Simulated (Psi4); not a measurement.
# M06-2X/def2-SVP (sweep point 6) run of As2 (SMILES [As]#[As])

What is the vertical ionisation energy of As2 at M06-2X/def2-SVP (sweep point 6)? The job is set up through a Python script.

Program for the calculation: Psi4 1.11.

7 further runs of the same task are left out: 4 that didn't finish, 3 set aside as unsound or not needed.

## Step 1: The molecule

The species is As2 (2 atoms), meant as a singlet with charge 0. SMILES: `[As]#[As]`. Geometry: a GFN2-xTB relaxation, a rough one for these elements and not checked as a minimum.

Bond lengths: As1–As2 2.094 Å.

## Step 2: The energy at M06-2X/def2-SVP (sweep point 6)

Input file as2.py:

```python
import psi4

psi4.set_memory(1600000000)
psi4.set_num_threads(1)
psi4.core.set_output_file('output.dat', False)

mol = psi4.geometry("""
0 1
As     0.000000     0.000000     0.000000
As     0.000000     0.000000     2.093970
symmetry c1
""")

psi4.set_options({
    'basis': 'def2-SVP',
    'puream': True,
    'scf_type': 'pk',
    'dft_radial_points': 99,
    'dft_spherical_points': 590,
})

result = psi4.energy('m06-2x', molecule=mol)
print(f'total energy {result:.8f} hartree = {result * 27.211386:.5f} eV')
```

The run is started by

```bash
$ python as2.py
```

output.dat:

```text
=> Loading Basis Set <=

    Name: DEF2-SVP
    Role: ORBITAL
    Keyword: BASIS

         ---------------------------------------------------------
                                   SCF
                              RKS Reference
                        1 Threads,   1525 MiB Core
         ---------------------------------------------------------

  ==> Geometry <==

    Molecular point group: c1
    Full point group: D_inf_h

    Geometry (in Angstrom), charge = 0, multiplicity = 1:

       Center              X                  Y                   Z               Mass
    ------------   -----------------  -----------------  -----------------  -----------------
         AS           0.000000000000     0.000000000000    -1.046985000000    74.921594570000
         AS           0.000000000000     0.000000000000     1.046985000000    74.921594570000

  Running in c1 symmetry.

  Rotational constants: A = ************  B =      0.10263  C =      0.10263 [cm^-1]
  Rotational constants: A = ************  B =   3076.80004  C =   3076.80004 [MHz]
  Nuclear repulsion =  275.206417675339196

  Charge       = 0
  Multiplicity = 1
  Electrons    = 66
  Nalpha       = 33
  Nbeta        = 33

  ==> Algorithm <==

  SCF Algorithm Type is PK.
  DIIS enabled.
  MOM disabled.
  Fractional occupation disabled.
  Guess Type is SAD.
  Energy threshold   = 1.00e-06
  Density threshold  = 1.00e-06
  Integral threshold = 1.00e-12

  ==> Primary Basis <==

  Basis Set: DEF2-SVP
    Blend: DEF2-SVP
    Number of shells: 24
    Number of basis functions: 64
    Number of Cartesian functions: 70
    Spherical Harmonics?: true
    Max angular momentum: 2

  ==> DFT Potential <==

   => LibXC <=

    Version 7.1.2

   => Composite Functional: M06-2X <=

    Deriv               =              1
    GGA                 =           TRUE
    Meta                =           TRUE

    Exchange Hybrid     =           TRUE
    MP2 Hybrid          =          FALSE

   => Exchange Functionals <=

    1.0000   XC_HYB_MGGA_X_M06_2X

   => Exact (HF) Exchange <=

    0.5400               HF

   => Correlation Functionals <=

    1.0000   XC_MGGA_C_M06_2X

   => LibXC Density Thresholds  <==

    XC_MGGA_C_M06_2X:  1.00E-12
    XC_HYB_MGGA_X_M06_2X:  1.00E-15

   => Molecular Quadrature <=

    Radial Scheme          =       TREUTLER
    Pruning Scheme         =           NONE
    Nuclear Scheme         =       TREUTLER

    Blocking Scheme        =         OCTREE
    BS radius alpha        =              1
    Pruning alpha          =              1
    Radial Points          =             99
    Spherical Points       =            590
    Total Points           =         104374
    Total Blocks           =            862
    Max Points             =            255
    Max Functions          =             59
    Weights Tolerance      =       1.00E-15

  ==> Integral Setup <==

  Using in-core PK algorithm.
   Calculation information:
      Number of atoms:                   2
      Number of AO shells:              24
      Number of primitives:             60
      Number of atomic orbitals:        70
      Number of basis functions:        64

      Integral cutoff                 1.00e-12
      Number of threads:                 1

  Performing in-core PK
  Using 4328480 doubles for integral storage.
  We computed 40158 shell quartets total.
  Whereas there are 45150 unique shell quartets.

  ==> DiskJK: Disk-Based J/K Matrices <==

    J tasked:                  Yes
    K tasked:                  Yes
    wK tasked:                  No
    Memory [MiB]:              776
    Schwarz Cutoff:          1E-12

  Cached 100.0% of DFT collocation blocks in 0.359 [GiB].

  Minimum eigenvalue in the overlap matrix is 9.2885539312E-03.
  Reciprocal condition number of the overlap matrix is 2.7555830530E-03.
    Using symmetric orthogonalization.

  ==> Pre-Iterations <==

  SCF Guess: Superposition of Atomic Densities via on-the-fly atomic UHF (no occupation information).

   -------------------------
    Irrep   Nso     Nmo
   -------------------------
     A         64      64
   -------------------------
    Total      64      64
   -------------------------

  ==> Iterations <==

                        Total Energy        Delta E     RMS |[F,P]|

   @RKS iter SAD: -4464.22337458748916   -4.46422e+03   0.00000e+00
   @RKS iter   1: -4469.68984327587805   -5.46647e+00   4.46871e-02 ADIIS/DIIS
   @RKS iter   2: -4470.14659357840628   -4.56750e-01   4.24104e-02 ADIIS/DIIS
   @RKS iter   3: -4471.23065654214770   -1.08406e+00   1.82274e-03 ADIIS/DIIS
   @RKS iter   4: -4471.23332765536179   -2.67111e-03   1.77501e-04 ADIIS/DIIS
   @RKS iter   5: -4471.23342472224340   -9.70669e-05   2.46259e-05 DIIS
   @RKS iter   6: -4471.23342564992527   -9.27682e-07   9.47671e-07 DIIS
  Energy and wave function converged.

  ==> Post-Iterations <==

   Electrons on quadrature grid:
      Ntotal   =   65.9999980393 ; deviation = -1.961e-06

    Orbital Energies [Eh]
    ---------------------

    Doubly Occupied:

       1A   -428.139010     2A   -428.138955     3A    -54.591504
       4A    -54.591446     5A    -48.897766     6A    -48.897766
       7A    -48.897742     8A    -48.897742     9A    -48.896762
      10A    -48.896621    11A     -7.297203    12A     -7.297041
      13A     -5.348511    14A     -5.348511    15A     -5.348378
      16A     -5.348378    17A     -5.346152    18A     -5.344936
      19A     -1.856001    20A     -1.851608    21A     -1.851607
      22A     -1.851327    23A     -1.851327    24A     -1.850792
      25A     -1.850791    26A     -1.846047    27A     -1.846047
      28A     -1.842263    29A     -0.738322    30A     -0.533011
      31A     -0.327982    32A     -0.311673    33A     -0.311673

    Virtual:

      34A     -0.071335    35A     -0.071335    36A      0.100495
      37A      0.203729    38A      0.309630    39A      0.362181
      40A      0.367216    41A      0.367216    42A      0.409111
      43A      0.409111    44A      0.501024    45A      0.501024
      46A      0.531007    47A      0.531007    48A      0.542215
      49A      0.542215    50A      0.581557    51A      0.763637
      52A      0.763637    53A      0.777139    54A      1.056523
      55A      2.800407    56A      2.800439    57A      2.865326
      58A      2.865359    59A      2.870899    60A      2.870899
      61A      2.924961    62A      2.924961    63A      2.982682
      64A      3.095260

    Final Occupation by Irrep:
              A
    DOCC [    33 ]
    NA   [    33 ]
    NB   [    33 ]

  @RKS Final Energy: -4471.23342564992527

   => Energetics <=

    Nuclear Repulsion Energy =            275.2064176753391962
    One-Electron Energy =               -6778.8431406138679449
    Two-Electron Energy =                2110.7239890856194506
    DFT Exchange-Correlation Energy =     -78.3206917970162380
    Empirical Dispersion Energy =           0.0000000000000000
    VV10 Nonlocal Energy =                  0.0000000000000000
    Total Energy =                      -4471.2334256499252660

Computation Completed

Properties will be evaluated at   0.000000,   0.000000,   0.000000 [a0]

Properties computed using the SCF density matrix

 Multipole Moments:

 ------------------------------------------------------------------------------------
     Multipole            Electronic (a.u.)      Nuclear  (a.u.)        Total (a.u.)
 ------------------------------------------------------------------------------------

 L = 1.  Multiply by 2.5417464519 to convert [e a0] to [Debye]
 Dipole X            :          0.0000000            0.0000000            0.0000000
 Dipole Y            :         -0.0000000            0.0000000           -0.0000000
 Dipole Z            :         -0.0000000            0.0000000           -0.0000000
 Magnitude           :                                                    0.0000000

 ------------------------------------------------------------------------------------

	total time  =          3 seconds =       0.05 minutes
```

The script printed:

```text
total energy -4471.23342565 hartree = -121668.45864 eV
```

Wall time 5.7 s (1 thread of Intel Xeon Platinum 8488C (Sapphire Rapids), shared host); peak memory 0.62 GiB.

## Step 3: The doublet cation, same level

Input file job.py:

```python
import psi4

psi4.set_memory('1600 MB')
psi4.set_num_threads(1)
psi4.core.set_output_file('psi4.out', False)

m = psi4.geometry("""
1 2
As     0.000000     0.000000     0.000000
As     0.000000     0.000000     2.093970
symmetry c1
""")

psi4.set_options(dict(reference='uks', puream=True, scf_type='pk', dft_radial_points=99, dft_spherical_points=590, maxiter=150))

energy_value = psi4.energy('m06-2x/def2-SVP', molecule=m)
print(f'total energy {energy_value:.8f} hartree = {energy_value * 27.211386:.5f} eV')
```

The run is started by

```bash
$ python job.py
```

psi4.out:

```text
=> Loading Basis Set <=

    Name: DEF2-SVP
    Role: ORBITAL
    Keyword: BASIS

         ---------------------------------------------------------
                                   SCF
                              UKS Reference
                        1 Threads,   1525 MiB Core
         ---------------------------------------------------------

  ==> Geometry <==

    Molecular point group: c1
    Full point group: D_inf_h

    Geometry (in Angstrom), charge = 1, multiplicity = 2:

       Center              X                  Y                   Z               Mass
    ------------   -----------------  -----------------  -----------------  -----------------
         AS           0.000000000000     0.000000000000    -1.046985000000    74.921594570000
         AS           0.000000000000     0.000000000000     1.046985000000    74.921594570000

  Running in c1 symmetry.

  Rotational constants: A = ************  B =      0.10263  C =      0.10263 [cm^-1]
  Rotational constants: A = ************  B =   3076.80004  C =   3076.80004 [MHz]
  Nuclear repulsion =  275.206417675339196

  Charge       = 1
  Multiplicity = 2
  Electrons    = 65
  Nalpha       = 33
  Nbeta        = 32

  ==> Algorithm <==

  SCF Algorithm Type is PK.
  DIIS enabled.
  MOM disabled.
  Fractional occupation disabled.
  Guess Type is SAD.
  Energy threshold   = 1.00e-06
  Density threshold  = 1.00e-06
  Integral threshold = 1.00e-12

  ==> Primary Basis <==

  Basis Set: DEF2-SVP
    Blend: DEF2-SVP
    Number of shells: 24
    Number of basis functions: 64
    Number of Cartesian functions: 70
    Spherical Harmonics?: true
    Max angular momentum: 2

  ==> DFT Potential <==

   => LibXC <=

    Version 7.1.2

   => Composite Functional: M06-2X <=

    Deriv               =              1
    GGA                 =           TRUE
    Meta                =           TRUE

    Exchange Hybrid     =           TRUE
    MP2 Hybrid          =          FALSE

   => Exchange Functionals <=

    1.0000   XC_HYB_MGGA_X_M06_2X

   => Exact (HF) Exchange <=

    0.5400               HF

   => Correlation Functionals <=

    1.0000   XC_MGGA_C_M06_2X

   => LibXC Density Thresholds  <==

    XC_MGGA_C_M06_2X:  1.00E-12
    XC_HYB_MGGA_X_M06_2X:  1.00E-15

   => Molecular Quadrature <=

    Radial Scheme          =       TREUTLER
    Pruning Scheme         =           NONE
    Nuclear Scheme         =       TREUTLER

    Blocking Scheme        =         OCTREE
    BS radius alpha        =              1
    Pruning alpha          =              1
    Radial Points          =             99
    Spherical Points       =            590
    Total Points           =         104374
    Total Blocks           =            862
    Max Points             =            255
    Max Functions          =             59
    Weights Tolerance      =       1.00E-15

  ==> Integral Setup <==

  Using in-core PK algorithm.
   Calculation information:
      Number of atoms:                   2
      Number of AO shells:              24
      Number of primitives:             60
      Number of atomic orbitals:        70
      Number of basis functions:        64

      Integral cutoff                 1.00e-12
      Number of threads:                 1

  Performing in-core PK
  Using 4328480 doubles for integral storage.
  We computed 40158 shell quartets total.
  Whereas there are 45150 unique shell quartets.

  ==> DiskJK: Disk-Based J/K Matrices <==

    J tasked:                  Yes
    K tasked:                  Yes
    wK tasked:                  No
    Memory [MiB]:              776
    Schwarz Cutoff:          1E-12

  Cached 100.0% of DFT collocation blocks in 0.359 [GiB].

  Minimum eigenvalue in the overlap matrix is 9.2885539312E-03.
  Reciprocal condition number of the overlap matrix is 2.7555830530E-03.
    Using symmetric orthogonalization.

  ==> Pre-Iterations <==

  SCF Guess: Superposition of Atomic Densities via on-the-fly atomic UHF (no occupation information).

   -------------------------
    Irrep   Nso     Nmo
   -------------------------
     A         64      64
   -------------------------
    Total      64      64
   -------------------------

  ==> Iterations <==

                        Total Energy        Delta E     RMS |[F,P]|

   @UKS iter SAD: -4464.22337458748916   -4.46422e+03   0.00000e+00
   @UKS iter   1: -4469.50221850469097   -5.27884e+00   4.40046e-02 ADIIS/DIIS
   @UKS iter   2: -4469.98613853060306   -4.83920e-01   3.92930e-02 ADIIS/DIIS
   @UKS iter   3: -4470.87653766781295   -8.90399e-01   1.97049e-03 ADIIS/DIIS
   @UKS iter   4: -4470.87966744998084   -3.12978e-03   1.76205e-04 ADIIS/DIIS
   @UKS iter   5: -4470.87975434214695   -8.68922e-05   2.41530e-05 DIIS
   @UKS iter   6: -4470.87975599521269   -1.65307e-06   3.71231e-06 DIIS
   @UKS iter   7: -4470.87975604522035   -5.00077e-08   8.81736e-07 DIIS
  Energy and wave function converged.

  ==> Post-Iterations <==

   Electrons on quadrature grid:
      Nalpha   =   32.9999990181 ; deviation = -9.819e-07
      Nbeta    =   31.9999990368 ; deviation = -9.632e-07
      Ntotal   =   64.9999980548 ; deviation = -1.945e-06

   @Spin Contamination Metric:   3.972840611E-03
   @S^2 Expected:                7.500000000E-01
   @S^2 Observed:                7.539728406E-01
   @S   Expected:                5.000000000E-01
   @S   Observed:                5.000000000E-01

    Orbital Energies [Eh]
    ---------------------

    Alpha Occupied:

       1A   -428.420432     2A   -428.420376     3A    -54.872431
       4A    -54.872373     5A    -49.180645     6A    -49.180622
       7A    -49.177694     8A    -49.177671     9A    -49.176834
      10A    -49.176693    11A     -7.577606    12A     -7.577436
      13A     -5.634357    14A     -5.634230    15A     -5.625144
      16A     -5.625014    17A     -5.623635    18A     -5.622421
      19A     -2.137611    20A     -2.134026    21A     -2.133601
      22A     -2.133222    23A     -2.132384    24A     -2.129650
      25A     -2.128675    26A     -2.126737    27A     -2.121402
      28A     -2.118913    29A     -1.026960    30A     -0.799601
      31A     -0.594670    32A     -0.582431    33A     -0.569361

    Alpha Virtual:

      34A     -0.335356    35A     -0.312768    36A     -0.138992
      37A     -0.035292    38A      0.101178    39A      0.106568
      40A      0.120317    41A      0.136718    42A      0.144327
      43A      0.147306    44A      0.245795    45A      0.261947
      46A      0.279851    47A      0.280707    48A      0.288869
      49A      0.300807    50A      0.358735    51A      0.505477
      52A      0.520104    53A      0.524620    54A      0.809704
      55A      2.515763    56A      2.515877    57A      2.580028
      58A      2.582915    59A      2.583581    60A      2.603248
      61A      2.641701    62A      2.662443    63A      2.719690
      64A      2.827963

    Beta Occupied:

       1A   -428.419152     2A   -428.419097     3A    -54.871426
       4A    -54.871368     5A    -49.177640     6A    -49.177617
       7A    -49.177146     8A    -49.177123     9A    -49.176268
      10A    -49.176128    11A     -7.575973    12A     -7.575827
      13A     -5.629375    14A     -5.629246    15A     -5.624824
      16A     -5.624695    17A     -5.623410    18A     -5.622208
      19A     -2.136524    20A     -2.132461    21A     -2.131900
      22A     -2.131844    23A     -2.131228    24A     -2.129390
      25A     -2.126718    26A     -2.126551    27A     -2.121450
      28A     -2.119040    29A     -0.986782    30A     -0.769942
      31A     -0.574218    32A     -0.555017

    Beta Virtual:

      33A     -0.403391    34A     -0.304223    35A     -0.272564
      36A     -0.125934    37A     -0.045909    38A      0.075106
      39A      0.120678    40A      0.124363    41A      0.141860
      42A      0.177211    43A      0.178491    44A      0.229894
      45A      0.259224    46A      0.281464    47A      0.298626
      48A      0.302167    49A      0.307863    50A      0.351468
      51A      0.511200    52A      0.523425    53A      0.525950
      54A      0.810707    55A      2.502625    56A      2.511537
      57A      2.565589    58A      2.575971    59A      2.593421
      60A      2.600520    61A      2.645661    62A      2.656828
      63A      2.704384    64A      2.817051

    Final Occupation by Irrep:
              A
    DOCC [    32 ]
    SOCC [     1 ]
    NA   [    33 ]
    NB   [    32 ]

  @UKS Final Energy: -4470.87975604522035

   => Energetics <=

    Nuclear Repulsion Energy =            275.2064176753391962
    One-Electron Energy =               -6760.5452567517641000
    Two-Electron Energy =                2092.6474123656475967
    DFT Exchange-Correlation Energy =     -78.1883293344425141
    Empirical Dispersion Energy =           0.0000000000000000
    VV10 Nonlocal Energy =                  0.0000000000000000
    Total Energy =                      -4470.8797560452194375

  UHF NO Occupations:
  HONO-2 :   31  A 1.9991235
  HONO-1 :   32  A 1.9990322
  HONO-0 :   33  A 1.0000000
  LUNO+0 :   34  A 0.0009678
  LUNO+1 :   35  A 0.0008765
  LUNO+2 :   36  A 0.0000975
  LUNO+3 :   37  A 0.0000262

Computation Completed

Properties will be evaluated at   0.000000,   0.000000,   0.000000 [a0]

Properties computed using the SCF density matrix

 Multipole Moments:

 ------------------------------------------------------------------------------------
     Multipole            Electronic (a.u.)      Nuclear  (a.u.)        Total (a.u.)
 ------------------------------------------------------------------------------------

 L = 1.  Multiply by 2.5417464519 to convert [e a0] to [Debye]
 Dipole X            :          0.0000000            0.0000000            0.0000000
 Dipole Y            :         -0.0000000            0.0000000           -0.0000000
 Dipole Z            :          0.0000000            0.0000000            0.0000000
 Magnitude           :                                                    0.0000000

 ------------------------------------------------------------------------------------

	total time  =          5 seconds =       0.08 minutes
```

Standard output:

```text
total energy -4470.87975605 hartree = -121658.83480 eV
```

Run time: 6.6 s. Hardware: 1 thread of Intel Xeon Platinum 8488C (Sapphire Rapids), shared host; peak memory 0.62 GiB.

## Step 4: Results

Level: M06-2X/def2-SVP (sweep point 6).

| quantity | value |
| --- | --- |
| singlet As2: total energy | -4471.23343 Eh |
| singlet As2: dipole moment | 0.00 D |
| singlet As2: HOMO energy | -8.48 eV |
| singlet As2: LUMO energy | -1.94 eV |
| singlet As2: HOMO–LUMO gap | 6.54 eV |
| doublet cation: total energy | -4470.87976 Eh |
| doublet cation: HOMO energy (highest over α and β) | -15.10 eV |
| doublet cation: LUMO energy (lowest over α and β) | -10.98 eV |
| doublet cation: ⟨S²⟩ | 0.754 |
| vertical ionisation energy (to the doublet cation) | 9.624 eV |

What this shows: Removing an electron at fixed nuclei costs 9.62 eV (929 kJ/mol). The negative HOMO energy of the first species, 8.48 eV, lies 1.14 eV below that difference.
